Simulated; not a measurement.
# Mg2Zr3: one candidate of a structure search, part 2 of 2

Where does this trial cell of Mg2Zr3 go when cell and atoms are let free?

DFT PBE, scalar-relativistic, plane waves, PAW.

## (4) Spin check on a coarse mesh

input.yaml

```yaml
crystal:
  lattice:
    - [5.1090533046, 0.0, 0.0]
    - [0.0, 5.1090533046, 0.0]
    - [0.0, 0.0, 5.1090533046]
  atoms:
    - { symbol: Mg, position: [0.0, 0.0, 0.0] }
    - { symbol: Mg, position: [0.5, 0.5, 0.5] }
    - { symbol: Zr, position: [0.0, 0.5, 0.5], spin: 1.0 }
    - { symbol: Zr, position: [0.5, 0.0, 0.5], spin: 1.0 }
    - { symbol: Zr, position: [0.5, 0.5, 0.0], spin: 1.0 }
basis:
  ecutwfc: 420
kpoints:
  mp_grid: { grid: [4, 4, 4] }
hamiltonian:
  xc: pbe
scf:
  occupations: { method: gaussian, width: 0.1 }
  lower_state_search: "off"
output:
  forces: true
  stress: true
  eigenvalues: true
  populations: true
magnetization:
  spin_polarized: true
```

The run is started by

```console
dft run input.yaml --threads 1 --pin off --max-ram 2560MiB --backend cpu --events-out ev --progress --plain --runs-dir out
```

What it wrote:

```text
[... 50 lines left out ...]
SCF 1 converged in 16 iterations: F = -16394.104716 eV  dr2 = 1.83e-11
SCF converged after 16 iterations
Magnetization: -0.0001 μB (28.0000 up, 28.0000 down)
Absolute magnetization: 0.0001 μB (∫|ρ↑−ρ↓|, with the PAW one-centre terms)
Spin contamination: 0.0000 ħ² per cell (⟨S²⟩ above its minimum at these occupations)
Per-site moments (μB) at R_I (Å): [(-2.485419156544575e-6, 1.4902165728145573), (-1.886956098891124e-6, 1.05374224407375), (-6.055089685330023e-6, 1.05374224407375), (-6.055089685454254e-6, 1.05374224407375), (-6.055089685260778e-6, 1.05374224407375)]
Free energy (F): -16394.104716 eV
Harris-Foulkes:  -16394.104716 eV  (|F-HF|=5.82e-11)
Internal energy: -16394.060554 eV  (E = F + TS)
E sigma→0 (E₀):  -16394.082635 eV
Entropy (-TS):   -0.044162 eV (-8.832 meV/atom)
Fermi energy:    8.448619 eV
--- Per-component energies (eV) ---
  E_band       = -1135.153075
  E_kinetic    = 1139.772648
  E_local      = -5894.490133  (includes V_loc(G=0)·N_el)
  E_nonlocal   = 434.653665
  E_hartree    = 2059.215441
  E_xc         = -537.107855
  E_vxc        = -639.775118  (∫ρ·V_xc dr)
  E_paw        = -9445.441335  (= ΣΔE_a)
  E_vpaw       = -293.745245  (= ΣTr[D̂ρ^β])
  E_aug_tail   = 0.000070  (compensation charges beyond the density's cutoff)
  E_ewald      = -4150.663053
  E_smearing   = -0.044162  (= −TS)
  E_closure    = -0.000000  (closes the sum)
  Σ components = -16394.104716   (vs F -16394.104716, Δ=0.00e0)
--- Forces (eV/Å), atoms counted from 1 ---
  atom   1  Mg    -0.00000000    -0.00000000    -0.00000000
  atom   2  Mg     0.00000000    -0.00000000    -0.00000000
  atom   3  Zr     0.00000000     0.00000000     0.00000000
  atom   4  Zr    -0.00000000    -0.00000000     0.00000000
  atom   5  Zr    -0.00000000    -0.00000000    -0.00000000
  max |Σ_I F_I| component: 9.58e-29 eV/Å
--- Stress (GPa, compression-positive) ---
        0.073377       0.000000       0.000000
        0.000000       0.073377       0.000000
        0.000000       0.000000       0.073377
  P = ⅓ Tr σ = 0.0734 GPa (0.734 kbar)
--- Band table (eV; the first three rows and the last of 20) ---
  k-point 0 ↑: bands = ["-66.9117", "-66.1481", "-40.7089", "-40.6789", "-40.6789", "-33.6638", "-33.6638", "-33.6638", "-32.9212", "-32.9212", "-32.9212", "-18.8028", "-18.8028", "-18.8028", "-18.6828", "-18.6828", "-18.6828", "-18.6025", "-18.6025", "-18.6025", "2.9908", "5.5400", "7.3495", "7.3495", "7.3495", "7.6041", "7.6041", "9.2802", "9.2802", "9.2802", "10.2095", "10.2095", "10.2095", "10.3493", "10.3493", "11.9436"]
  k-point 1 ↑: bands = ["-66.9117", "-66.1481", "-40.7053", "-40.6834", "-40.6789", "-33.6638", "-33.6638", "-33.6638", "-32.9212", "-32.9212", "-32.9173", "-18.7871", "-18.7871", "-18.7801", "-18.6881", "-18.6881", "-18.6839", "-18.6390", "-18.6136", "-18.6136", "3.4121", "5.6796", "7.0547", "7.4671", "7.5251", "7.5251", "8.0079", "8.7627", "8.7627", "8.8723", "9.7901", "9.9452", "10.3214", "10.3214", "10.3763", "11.3351"]
  k-point 2 ↑: bands = ["-66.9117", "-66.1481", "-40.6989", "-40.6909", "-40.6788", "-33.6638", "-33.6638", "-33.6638", "-32.9212", "-32.9212", "-32.9134", "-18.7659", "-18.7659", "-18.7165", "-18.7164", "-18.6988", "-18.6988", "-18.6850", "-18.6247", "-18.6247", "4.1951", "5.1760", "6.9459", "7.6079", "7.8600", "7.8600", "8.2484", "8.2484", "8.3180", "8.6660", "9.4821", "9.6677", "10.1509", "10.1509", "10.3468", "10.4777"]
  k-point 9 ↓: bands = ["-66.9117", "-66.1481", "-40.6908", "-40.6908", "-40.6908", "-33.6638", "-33.6638", "-33.6638", "-32.9133", "-32.9133", "-32.9133", "-18.9003", "-18.7835", "-18.7835", "-18.7835", "-18.6217", "-18.6217", "-18.6168", "-18.6168", "-18.6168", "5.9777", "5.9777", "5.9777", "6.0440", "7.2495", "8.4256", "8.4256", "8.4256", "9.1897", "9.1897", "9.1897", "9.5414", "9.5414", "9.5414", "10.7238", "10.7238"]
--- Löwdin populations: 5 sites ---
  site symbol       q [e]    m [muB]
     0     Mg      9.0151     0.0000
     1     Mg      8.9262    -0.0000
     2     Zr     12.3488    -0.0000
     3     Zr     12.3488    -0.0000
     4     Zr     12.3488    -0.0000
  spilling = 0.018078 (of n_electrons = 56.000000)
```

It took 12 s on 1 thread of Arm Neoverse V1, shared host; peak memory 0.41 GiB.

Site by site:

| atom | Löwdin electrons |
| --- | --- |
| Mg1 | 9.02 |
| Mg2 | 8.93 |
| Zr3 | 12.35 |
| Zr4 | 12.35 |
| Zr5 | 12.35 |

The Löwdin counts miss 1.01 of the 56 electrons, which the atomic orbitals do not span, so they are no charges.

The same cell is solved with trial moments on Zr. The largest site moment that stays is 0.00 μB and the cell's total 0.00 μB. The workflow keeps spin only above 0.25 μB on a site, so the next run goes without spin.

## (5) Relaxation on the finer mesh

The end of the coarse run is made exact in the group found at a tolerance of 0.06 Å and reduced to its primitive cell.

input.yaml

```yaml
crystal:
  lattice:
    - [5.1090533046, 0.0, 0.0]
    - [0.0, 5.1090533046, 0.0]
    - [0.0, 0.0, 5.1090533046]
  atoms:
    - { symbol: Mg, position: [0.0, 0.0, 0.0] }
    - { symbol: Mg, position: [0.5, 0.5, 0.5] }
    - { symbol: Zr, position: [0.0, 0.5, 0.5] }
    - { symbol: Zr, position: [0.5, 0.0, 0.5] }
    - { symbol: Zr, position: [0.5, 0.5, 0.0] }
basis:
  ecutwfc: 420
kpoints:
  mp_grid: { grid: [8, 8, 8] }
hamiltonian:
  xc: pbe
scf:
  occupations: { method: gaussian, width: 0.1 }
output:
  forces: true
  stress: true
  eigenvalues: true
relax:
  adjacent_minimum: "off"
  f_tol: 0.01
  max_steps: 80
  cell: { stress_tol: 0.05 }
```

The run is started by

```console
dft run input.yaml --threads 1 --pin off --max-ram 2560MiB --backend cpu --events-out ev --progress --plain --runs-dir out
```

What it wrote:

```text
Warning: RAYON_NUM_THREADS=1 ignored (pool sized by the plan → 1); use --threads N
Engine: dft, aarch64-unknown-linux-gnu
Pseudopotentials: kind: paw
Pseudopotential: Mg, paw, valence charge 10, recommended cutoff 420 eV (normal), Mg.paw
Pseudopotential: Zr, paw, valence charge 12, recommended cutoff 420 eV (normal), Zr.paw
Functional definition: PBE
  parameter kappa = 0.804
  parameter beta = 0.06672455060314922
  exchange = pbe_x(kappa = kappa, mu = beta*pi^2/3)
  correlation = pbe_c(beta = beta)
Crystal: 5 atoms, lattice volume = 133.359 Å³
Basis set: ecut = 420 eV, 2553 PW (Γ), exchange–correlation on 72×72×72 points (8 copies of the dense FFT grid, shifted against one another)
Bands: 34, of which v1, the nominal top of the filled ones, is band 28 counted from 1 (27 counted from 0)
Symmetry: 48 space group operations
Space group: Pm-3m (ITA 221), of the structure as read, at distance tolerance 5.1e-5 Å
k-points: 35 of 512
Non-local potential: Mg, projectors of the file, l = 0: 3, l = 1: 2, l = 2: 1
Non-local potential: Zr, projectors of the file, l = 0: 3, l = 1: 2, l = 2: 2, l = 3: 2
PAW form: soft (Blöchl's): semilocal exchange-correlation on the pseudo side does not see the compensation charge
PAW one-centre angular grid: Mg, 110 points (default); XC on 64 Gauss nodes
PAW one-centre angular grid: Zr, 590 points (default); XC on 64 Gauss nodes
Initial density: superposition of atomic densities (neutral atoms: chi_scale 0, normalization atom), corrected by the library's trained network
Initial wavefunctions: pseudopotential atomic-orbital guess
Functional: x = pbe(κ = 0.804, μ = 0.2195149727645171), c = pbe(β = 0.06672455060314922)
SCF iter   1: F=—  HF=-16394.180324 eV  |F-HF|=—  |Δ(HF+E_count)|=         —  Δρ=7.12e-3  dr2=2.97e-1  ethr=1.77e-3  ⟨swp⟩=4.6  Hψ=4705  notcnv=0
preconditioner: auto → Kerker (q_TF=auto, 2.361 Å⁻¹)  [metal: Δε(μ)=0.008 eV  Ē_g=2.592 eV  σ=0.100 eV  W_gap=0.05  n_scr=26 (ndim 8)  ℏωp=12.9 eV  f_vac=0.000  D(μ)=5.70/eV (n_scr^D=56)]
SCF iter   2: F=—  HF=-16394.135524 eV  |F-HF|=—  |Δ(HF+E_count)|=   4.48e-2  Δρ=4.40e-3  dr2=1.26e-1  ethr=5.29e-4  ⟨swp⟩=1.2  Hψ=1483  notcnv=0
SCF iter   3: F=—  HF=-16394.104382 eV  |F-HF|=—  |Δ(HF+E_count)|=   3.11e-2  Δρ=7.98e-4  dr2=1.65e-3  ethr=2.24e-4  ⟨swp⟩=2.0  Hψ=1591  notcnv=0
SCF iter   4: F=—  HF=-16394.103832 eV  |F-HF|=—  |Δ(HF+E_count)|=   5.50e-4  Δρ=2.32e-4  dr2=1.15e-4  ethr=2.94e-6  ⟨swp⟩=2.1  Hψ=1601  notcnv=0  defer=1
SCF iter   5: F=—  HF=-16394.103796 eV  |F-HF|=—  |Δ(HF+E_count)|=   3.59e-5  Δρ=7.68e-5  dr2=1.46e-5  ethr=2.06e-7  ⟨swp⟩=2.0  Hψ=2136  notcnv=0  defer=1
SCF iter   6: F=—  HF=-16394.103766 eV  |F-HF|=—  |Δ(HF+E_count)|=   2.99e-5  Δρ=2.33e-5  dr2=8.32e-7  ethr=2.61e-8  ⟨swp⟩=2.0  Hψ=1993  notcnv=0  defer=14
SCF iter   7: F=—  HF=-16394.103766 eV  |F-HF|=—  |Δ(HF+E_count)|=   1.79e-7  Δρ=7.73e-6  dr2=1.05e-7  ethr=1.79e-10  ⟨swp⟩=6.9  Hψ=4783  notcnv=0
SCF iter   8: F=-16394.103766 eV  HF=-16394.103766 eV  |F-HF|=1.99e-9  |Δ(HF+E_count)|=   2.26e-8  Δρ=1.97e-6  dr2=3.86e-9  ethr=1.79e-10  ⟨swp⟩=4.1  Hψ=3948  notcnv=0
SCF 1 converged in 8 iterations: F = -16394.103766 eV  dr2 = 3.86e-9
relax step   1: F+E_penalty+E_count = -16394.10376570 eV  Δ(F+E_penalty+E_count) = +0.000e0 eV  max|allowed force component| = 1.025e-28 eV/Å  Δτ_max = 0.0000 Å  P = +0.074 GPa  Ω = 133.359 Å³  (8 SCF iters, dr2 threshold 1.00e-7 eV, accepted)
Crystal: 5 atoms, lattice volume = 133.564 Å³
Initial density: handed on by an earlier stage of this run
Initial wavefunctions: those handed on with the density
iter 1 solved again at ethr=2.52e-8 eV; its pass at ethr=3.10e-3 eV (dr2=1.41e-5 eV) is discarded
SCF iter   1: F=—  HF=-16394.103823 eV  |F-HF|=—  |Δ(HF+E_count)|=         —  Δρ=5.64e-5  dr2=1.50e-5  ethr=2.52e-8  ⟨swp⟩=2.8  Hψ=5609  notcnv=0
preconditioner: auto → Kerker (q_TF=auto, 2.360 Å⁻¹)  [metal: Δε(μ)=0.018 eV  Ē_g=2.564 eV  σ=0.100 eV  W_gap=0.10  n_scr=26 (ndim 8)  ℏωp=12.9 eV  f_vac=0.000  D(μ)=6.56/eV (n_scr^D=56)]
SCF iter   2: F=—  HF=-16394.103798 eV  |F-HF|=—  |Δ(HF+E_count)|=   2.51e-5  Δρ=3.56e-5  dr2=6.50e-6  ethr=2.52e-8  ⟨swp⟩=1.0  Hψ=1190  notcnv=0
SCF iter   3: F=—  HF=-16394.103793 eV  |F-HF|=—  |Δ(HF+E_count)|=   4.96e-6  Δρ=5.71e-6  dr2=8.98e-8  ethr=1.16e-8  ⟨swp⟩=2.0  Hψ=1472  notcnv=0
iter 4 did not close the SCF: its close was put off for the readings that it lacked (scf_convergence_deferred on its scf_iter line)
SCF iter   4: F=-16394.103793 eV  HF=-16394.103793 eV  |F-HF|=4.16e-9  |Δ(HF+E_count)|=   3.31e-8  Δρ=1.50e-6  dr2=6.50e-9  ethr=1.60e-10  ⟨swp⟩=2.0  Hψ=1717  notcnv=0
iter 5 did not close the SCF: its close was put off for the readings that it lacked (scf_convergence_deferred on its scf_iter line)
SCF iter   5: F=-16394.103793 eV  HF=-16394.103793 eV  |F-HF|=1.78e-10  |Δ(HF+E_count)|=   1.93e-9  Δρ=4.70e-7  dr2=4.08e-10  ethr=1.16e-11  ⟨swp⟩=2.0  Hψ=2135  notcnv=0
SCF iter   6: F=-16394.103793 eV  HF=-16394.103793 eV  |F-HF|=2.18e-11  |Δ(HF+E_count)|=  1.06e-10  Δρ=1.39e-7  dr2=3.46e-11  ethr=1.00e-12  ⟨swp⟩=1.9  Hψ=3747  notcnv=0
SCF 2 converged in 6 iterations: F = -16394.103793 eV  dr2 = 3.46e-11
relax step   2: F+E_penalty+E_count = -16394.10379260 eV  Δ(F+E_penalty+E_count) = -2.690e-5 eV  max|allowed force component| = 8.178e-30 eV/Å  Δτ_max = 0.0000 Å  P = -0.011 GPa  Ω = 133.564 Å³  energy of the carried Pulay correction = -1.325e-5 eV  (6 SCF iters, dr2 threshold 1.37e-8 eV, accepted)
Initial wavefunctions: pseudopotential atomic-orbital guess (no wavefunctions were taken with the density)
iter 1 solved again at ethr=1.12e-7 eV; its pass at ethr=3.10e-3 eV (dr2=6.28e-5 eV) is discarded
SCF iter   1: F=—  HF=-16394.103831 eV  |F-HF|=—  |Δ(HF+E_count)|=         —  Δρ=1.45e-6  dr2=6.89e-10  ethr=1.12e-7  ⟨swp⟩=3.1  Hψ=8216  notcnv=0
eigensolver tolerance schedule: the retry pair's looser diagonalisation over-reported the residual by 91112.04 of it (diagonalisation noise at an unbounded share of the residual, at the tolerance the schedule requests for it); recorded, not acted on — ethr = c·dr2/N_el stays at c = 1.0e-1
preconditioner: auto → Kerker (q_TF=auto, 2.360 Å⁻¹)  [metal: Δε(μ)=0.018 eV  Ē_g=2.564 eV  σ=0.100 eV  W_gap=0.10  n_scr=26 (ndim 8)  ℏωp=12.9 eV  f_vac=0.000  D(μ)=6.57/eV (n_scr^D=56)]
SCF iter   2: F=—  HF=-16394.103806 eV  |F-HF|=—  |Δ(HF+E_count)|=   2.57e-5  Δρ=6.75e-7  dr2=1.12e-10  ethr=1.23e-12  ⟨swp⟩=3.3  Hψ=3270  notcnv=0
iter 3 did not close the SCF: its close was put off for the readings that it lacked (scf_convergence_deferred on its scf_iter line)
SCF iter   3: F=-16394.103806 eV  HF=-16394.103806 eV  |F-HF|=8.00e-11  |Δ(HF+E_count)|=  1.46e-10  Δρ=3.85e-7  dr2=4.40e-11  ethr=1.00e-12  ⟨swp⟩=1.0  Hψ=1190  notcnv=0
iter 4 did not close the SCF: its close was put off for the readings that it lacked (scf_convergence_deferred on its scf_iter line)
SCF iter   4: F=-16394.103806 eV  HF=-16394.103806 eV  |F-HF|=3.64e-12  |Δ(HF+E_count)|=  8.37e-11  Δρ=3.09e-8  dr2=1.85e-12  ethr=1.00e-12  ⟨swp⟩=1.0  Hψ=1190  notcnv=0
iter 5 did not close the SCF: its close was put off for the readings that it lacked (scf_convergence_deferred on its scf_iter line)
SCF iter   5: F=-16394.103806 eV  HF=-16394.103806 eV  |F-HF|=3.64e-12  |Δ(HF+E_count)|=  3.64e-12  Δρ=1.26e-8  dr2=2.82e-13  ethr=1.00e-12  ⟨swp⟩=1.0  Hψ=1190  notcnv=0
iter 6 did not close the SCF: its close was put off for the readings that it lacked (scf_convergence_deferred on its scf_iter line)
SCF iter   6: F=-16394.103806 eV  HF=-16394.103806 eV  |F-HF|=7.28e-12  |Δ(HF+E_count)|=  7.28e-12  Δρ=1.96e-9  dr2=5.03e-15  ethr=1.00e-12  ⟨swp⟩=1.0  Hψ=1190  notcnv=0
SCF iter   7: F=-16394.103806 eV  HF=-16394.103806 eV  |F-HF|=7.28e-12  |Δ(HF+E_count)|=  7.28e-12  Δρ=7.18e-10  dr2=7.86e-16  ethr=1.00e-12  ⟨swp⟩=2.0  Hψ=2770  notcnv=0
SCF 3 converged in 7 iterations: F = -16394.103806 eV  dr2 = 7.86e-16
relax step   3: F+E_penalty+E_count = -16394.10380571 eV  Δ(F+E_penalty+E_count) = -1.311e-5 eV  max|allowed force component| = 6.462e-30 eV/Å  Δτ_max = 0.0000 Å  P = -0.011 GPa  Ω = 133.564 Å³  stress off target by 1.12e-2 GPa  SCF on the basis re-selected at this cell (its energy is not comparable with the rows above)  (7 SCF iters)
basis re-selected at this cell: Δ(F+E_penalty+E_count) = -1.311e-5 eV, ΔP = +0.000 GPa vs the last step (what re-selecting the basis moved, of the pressure what is left beyond the Pulay correction that the steps carried, after the strain that the cell walked since its last selection, with what the two solves' SCF thresholds leave and, on support functions, any second-order correction that the steps lacked; it is no measure of the basis error at this ecutwfc). This SCF's stress stands 1.12e-2 GPa from its target on what of the cell is left free (relax.cell.stress_tol is 5.00e-2 GPa) and its largest allowed force component is 6.46e-30 eV/Å (relax.f_tol is 1.00e-2 eV/Å): within both
SCF converged after 7 iterations
Free energy (F): -16394.103806 eV
Harris-Foulkes:  -16394.103806 eV  (|F-HF|=7.28e-12)
Internal energy: -16394.070941 eV  (E = F + TS)
E sigma→0 (E₀):  -16394.087373 eV
Entropy (-TS):   -0.032865 eV (-6.573 meV/atom)
Fermi energy:    8.444840 eV
--- Per-component energies (eV) ---
  E_band       = -1137.014125
  E_kinetic    = 1139.546149
  E_local      = -5896.598359  (includes V_loc(G=0)·N_el)
  E_nonlocal   = 434.504986
  E_hartree    = 2059.515454
  E_xc         = -537.051955
  E_vxc        = -639.693130  (∫ρ·V_xc dr)
  E_paw        = -9445.449190  (= ΣΔE_a)
  E_vpaw       = -293.804748  (= ΣTr[D̂ρ^β])
  E_aug_tail   = 0.000070  (compensation charges beyond the density's cutoff)
  E_ewald      = -4148.538095
  E_smearing   = -0.032865  (= −TS)
  E_closure    = 0.000000  (closes the sum)
  Σ components = -16394.103806   (vs F -16394.103806, Δ=0.00e0)
--- Forces (eV/Å), atoms counted from 1 ---
  atom   1  Mg     0.00000000     0.00000000    -0.00000000
  atom   2  Mg     0.00000000     0.00000000     0.00000000
  atom   3  Zr     0.00000000     0.00000000     0.00000000
  atom   4  Zr     0.00000000    -0.00000000     0.00000000
  atom   5  Zr    -0.00000000     0.00000000     0.00000000
  max |Σ_I F_I| component: 2.55e-29 eV/Å
--- Stress (GPa, compression-positive) ---
       -0.011246       0.000000      -0.000000
        0.000000      -0.011246       0.000000
       -0.000000       0.000000      -0.011246
  P = ⅓ Tr σ = -0.0112 GPa (-0.112 kbar)
--- Band table (eV; the first three rows and the last of 35) ---
  k-point 0: bands = ["-66.9319", "-66.2137", "-40.7443", "-40.7146", "-40.7146", "-33.6839", "-33.6839", "-33.6839", "-32.9869", "-32.9869", "-32.9869", "-18.8369", "-18.8369", "-18.8369", "-18.7148", "-18.7148", "-18.7148", "-18.6383", "-18.6383", "-18.6383", "2.9694", "5.5203", "7.3273", "7.3273", "7.3273", "7.5893", "7.5893", "9.2579", "9.2579", "9.2579", "10.1855", "10.1855", "10.1855", "10.3149"]
  k-point 1: bands = ["-66.9319", "-66.2137", "-40.7434", "-40.7158", "-40.7146", "-33.6839", "-33.6839", "-33.6839", "-32.9869", "-32.9869", "-32.9858", "-18.8326", "-18.8326", "-18.8312", "-18.7160", "-18.7160", "-18.7151", "-18.6480", "-18.6415", "-18.6415", "3.0779", "5.5762", "7.3597", "7.3726", "7.3726", "7.4318", "7.6945", "9.0778", "9.0778", "9.0976", "10.1093", "10.1560", "10.2763", "10.2763"]
  k-point 2: bands = ["-66.9319", "-66.2137", "-40.7408", "-40.7191", "-40.7146", "-33.6839", "-33.6839", "-33.6839", "-32.9869", "-32.9869", "-32.9830", "-18.8213", "-18.8213", "-18.8144", "-18.7201", "-18.7201", "-18.7159", "-18.6745", "-18.6493", "-18.6493", "3.3896", "5.6604", "7.0390", "7.4442", "7.5031", "7.5031", "7.9923", "8.7396", "8.7396", "8.8441", "9.7638", "9.9228", "10.2952", "10.2952"]
  k-point 34: bands = ["-66.9319", "-66.2136", "-40.7264", "-40.7264", "-40.7264", "-33.6839", "-33.6839", "-33.6839", "-32.9791", "-32.9791", "-32.9791", "-18.9371", "-18.8148", "-18.8148", "-18.8148", "-18.6602", "-18.6602", "-18.6492", "-18.6492", "-18.6492", "5.9531", "5.9531", "5.9531", "6.0338", "7.2103", "8.4121", "8.4121", "8.4121", "9.1656", "9.1656", "9.1656", "9.5139", "9.5139", "9.5139"]
--- Relaxed structure (2 steps of the walk, 2 accepted, 1 SCFs on fresh bases) ---
  F+E_penalty+E_count = -16394.10380571 eV   max|allowed force component| = 6.462e-30 eV/Å   (the final SCF, on the basis selected at the relaxed cell)
  cell:  # Å, volume = 133.5637 Å³
    - [5.111670255255398, 8.027646837490538e-36, -3.611118645726067e-35]
    - [8.027646837490538e-36, 5.111670255255398, 0.0]
    - [-3.611118645726067e-35, 0.0, 5.111670255255398]
  atoms:
    - { symbol: Mg, position: [2.7879640377874508e-36, -1.5952259019030307e-38, -3.190451803806062e-38] }
    - { symbol: Mg, position: [0.5, 0.5, 0.5] }
    - { symbol: Zr, position: [-7.4607488335157085e-37, 0.5, 0.5] }
    - { symbol: Zr, position: [0.5, 8.589677933324229e-39, 0.5] }
    - { symbol: Zr, position: [0.5, 0.5, -7.362581085706243e-39] }
```

Wall time 28 s (1 thread of Arm Neoverse V1, shared host); peak memory 0.44 GiB.

The steps of the relaxation:

```csv
step,energy from step 1 (eV/cell),largest force component (eV/Å),pressure (GPa),volume (Å³)
1,0.0000,0.0000,0.07,133.36
2,0.0000,0.0000,-0.01,133.56
3,0.0000,0.0000,-0.01,133.56
```

Step 1 is the start. Step 3 repeats the geometry before it on a plane-wave basis chosen anew for that cell, so its energy need not be comparable with the rows above.

|  | before | after | change |
| --- | --- | --- | --- |
| a (Å) | 5.109 | 5.112 | +0.1 % |
| b (Å) | 5.109 | 5.112 | +0.1 % |
| c (Å) | 5.109 | 5.112 | +0.1 % |
| volume (Å³/atom) | 26.67 | 26.71 | +0.2 % |
| shortest distance (Å) | 2.555 | 2.556 | +0.1 % |
| space group (0.01 Å) | Pm-3m | Pm-3m | same |

Forces and stress were held to the start's 48 operations: a distortion of lower symmetry was not tested.

## (6) Results

The summary covers parts 1 to 2. Changes of volume or cell count from the first structure of part 1.

```
                              quantity                                                                      value
symmetry at the end (tolerance 0.05 Å)                                                space group Pm-3m (No. 221)
                     conventional cell  a = 5.112 Å, b = 5.112 Å, c = 5.112 Å, α = 90.00°, β = 90.00°, γ = 90.00°
                                volume                                                              26.71 Å³/atom
              energy over the elements                                                              +1.00 eV/atom
                       gap on the mesh                                                               none (metal)
```

What this shows: The space group Pm-3m (No. 221) is kept, and the volume per atom grows by 57.3 % from the first guess. The formation energy is positive, so the separate elements lie lower. No finished test with a distortion of lower symmetry is shown, so the end may be a saddle point. Other magnetic orders were not searched.
